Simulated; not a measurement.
Debugging a ranking of structure types by relaxed energy of Sc3Al on several prototypes (unnamed code's Python interface).

Run as a notebook:

In [1]:
```python
import warnings

import dft as az
import numpy as np
import spglib
```

In [2]:
```python
def cu3au(A, B, a):
    return (
        az.Lattice.cubic(a)
        .space_group(221)
        .atom(A, (0, 0, 0))
        .atom(B, (0, 0.5, 0.5))
    )


def fe3al(first, second, a):
    return (
        az.Lattice.fcc(a)
        .space_group(225)
        .atom(first, (0, 0, 0))
        .atom(second, (0.5, 0.5, 0.5))
        .atom(second, (0.25, 0.25, 0.25))
        .primitive()
    )
```

In [3]:
```python
def reo3(a_site, b_site, a):
    return (
        az.Lattice.cubic(a)
        .space_group(221)
        .atom(a_site, (0, 0, 0))
        .atom(b_site, (0.5, 0, 0))
    )
```

In [4]:
```python
def solve(name, crystal):
    calc = (
        crystal.calculation()
        .functional(az.Functional.PBESOL)
        .basis(17 * az.Ha)
        .kpoints(spacing=0.27)
        .occupations('cold', width=0.1)
        .scf(max_iterations=4)
        .stress()  # positive in compression
        .band_table()  # levels at the mesh points
    )
    calc = calc.relax(force_tolerance=0.01, max_steps=30, cell=True)
    return calc.run(threads=1)

def relaxed_twice(name, crystal):
    # the second pass draws mesh and plane waves anew for the relaxed cell
    first = solve(name, crystal)
    again = az.Crystal(lattice=az.Lattice.of(first.lattice.cell_ang))
    for site in first.report['lattice']['sites']:
        again = again.atom(site['symbol'], site['position_frac'])
    return solve(name, again)
```

In [5]:
```python
def space_group(outcome):
    sites = outcome.report['lattice']['sites']
    kinds = sorted({site['symbol'] for site in sites})
    cell = (outcome.lattice.cell_ang, [site['position_frac'] for site in sites], [kinds.index(site['symbol']) for site in sites])
    return spglib.get_spacegroup(cell, symprec=0.01)
```

In [6]:
```python
def pressure_gpa(outcome):
    return float(np.trace(outcome.report['stress_gpa']) / 3)
```

In [7]:
```python
def volume_per_atom(outcome):
    return abs(np.linalg.det(outcome.lattice.cell_ang)) / len(outcome.lattice.sites)
```

In [8]:
```python
# a is a first guess in angstrom
warnings.simplefilter('ignore')
```

In [9]:
```python
phases = {}
phases['Cu3Au'] = cu3au('Al', 'Sc', 4.43)
phases['Fe3Al'] = fe3al('Al', 'Sc', 7.04)
phases['ReO3'] = reo3('Al', 'Sc', 4.84)
```

In [10]:
```python
done = {}
for name, crystal in phases.items():
    try:
        done[name] = relaxed_twice(name, crystal)
    except az.NonConvergedError as error:
        print(name, 'did not converge:', str(error)[:120])
```
```text
Cu3Au did not converge: did not converge after 4 iterations: dr2 = 4.93e-6 (threshold 1.00e-7), under the density mixer `msr1`, which `scf.mixin
Fe3Al did not converge: did not converge after 4 iterations: dr2 = 1.11e-4 (threshold 1.00e-7), under the density mixer `msr1`, which `scf.mixin
ReO3 did not converge: did not converge after 4 iterations: dr2 = 2.17e-5 (threshold 1.00e-7), under the density mixer `msr1`, which `scf.mixin
```

In [11]:
```python
energy = {name: o.report['energy_sigma0_ev'] / len(o.lattice.sites) for name, o in done.items()}
lowest = min(energy.values())
rows = [(name, len(o.lattice.sites), 1000 * (energy[name] - lowest), space_group(o), pressure_gpa(o), volume_per_atom(o)) for name, o in done.items()]
rows.sort(key=lambda row: row[2])
print('| phase | atoms | dE (meV/atom) | space group | P (GPa) | V (A^3/atom) |')
print('| --- | --- | --- | --- | --- | --- |')
for row in rows:
    print(f'| {row[0]} | {row[1]:d} | {row[2]:.1f} | {row[3]} | {row[4]:.2f} | {row[5]:.3f} |')
print('lowest in energy:', rows[0][0])
```
```text
Traceback (most recent call last):
  File "<cell 11>", line 2, in <module>
    lowest = min(energy.values())
ValueError: min() iterable argument is empty
```

What is wrong, and how is it mended?

The fault: the SCF is allowed too few iterations. The correction:

```diff
--- before
+++ after
@@
         .occupations('cold', width=0.1)
-        .scf(max_iterations=4)
         .stress()  # positive in compression
```

Run as a notebook:

(earlier cells as before)

```python
def solve(name, crystal):
    calc = (
        crystal.calculation()
        .functional(az.Functional.PBESOL)
        .basis(17 * az.Ha)
        .kpoints(spacing=0.27)
        .occupations('cold', width=0.1)
        .stress()  # positive in compression
        .band_table()  # levels at the mesh points
    )
    calc = calc.relax(force_tolerance=0.01, max_steps=30, cell=True)
    return calc.run(threads=1)

def relaxed_twice(name, crystal):
    # the second pass draws mesh and plane waves anew for the relaxed cell
    first = solve(name, crystal)
    again = az.Crystal(lattice=az.Lattice.of(first.lattice.cell_ang))
    for site in first.report['lattice']['sites']:
        again = again.atom(site['symbol'], site['position_frac'])
    return solve(name, again)
```

```python
def space_group(outcome):
    sites = outcome.report['lattice']['sites']
    kinds = sorted({site['symbol'] for site in sites})
    cell = (outcome.lattice.cell_ang, [site['position_frac'] for site in sites], [kinds.index(site['symbol']) for site in sites])
    return spglib.get_spacegroup(cell, symprec=0.01)
```

```python
def pressure_gpa(outcome):
    return float(np.trace(outcome.report['stress_gpa']) / 3)
```

```python
def volume_per_atom(outcome):
    return abs(np.linalg.det(outcome.lattice.cell_ang)) / len(outcome.lattice.sites)
```

```python
# a is a first guess in angstrom
warnings.simplefilter('ignore')
```

```python
phases = {}
phases['Cu3Au'] = cu3au('Al', 'Sc', 4.43)
phases['Fe3Al'] = fe3al('Al', 'Sc', 7.04)
phases['ReO3'] = reo3('Al', 'Sc', 4.84)
```

```python
done = {}
for name, crystal in phases.items():
    try:
        done[name] = relaxed_twice(name, crystal)
    except az.NonConvergedError as error:
        print(name, 'did not converge:', str(error)[:120])
```

```python
energy = {name: o.report['energy_sigma0_ev'] / len(o.lattice.sites) for name, o in done.items()}
lowest = min(energy.values())
rows = [(name, len(o.lattice.sites), 1000 * (energy[name] - lowest), space_group(o), pressure_gpa(o), volume_per_atom(o)) for name, o in done.items()]
rows.sort(key=lambda row: row[2])
print('| phase | atoms | dE (meV/atom) | space group | P (GPa) | V (A^3/atom) |')
print('| --- | --- | --- | --- | --- | --- |')
for row in rows:
    print(f'| {row[0]} | {row[1]:d} | {row[2]:.1f} | {row[3]} | {row[4]:.2f} | {row[5]:.3f} |')
print('lowest in energy:', rows[0][0])
```

    | phase | atoms | dE (meV/atom) | space group | P (GPa) | V (A^3/atom) |
    | --- | --- | --- | --- | --- | --- |
    | Cu3Au | 4 | 0.0 | Pm-3m (221) | -0.00 | 20.913 |
    | Fe3Al | 4 | 102.9 | Fm-3m (225) | -0.00 | 20.995 |
    | ReO3 | 4 | 1205.9 | Pm-3m (221) | 0.00 | 35.546 |
    lowest in energy: Cu3Au

Notes:
- For the metals among these phases the mesh is modest: differences between phases can be off by up to 40 meV an atom.
- Pressure is positive in compression.
- The cells are built on prototypes, so most aren't the phase found in nature. Rows bear the name of their start, and a relaxation keeps or raises the symmetry. Differences under about 40 meV an atom lie within the error of mesh and functional.
- It ran for 51 s on 1 thread of Arm Neoverse V2 (shared host), peak memory 0.49 GiB.
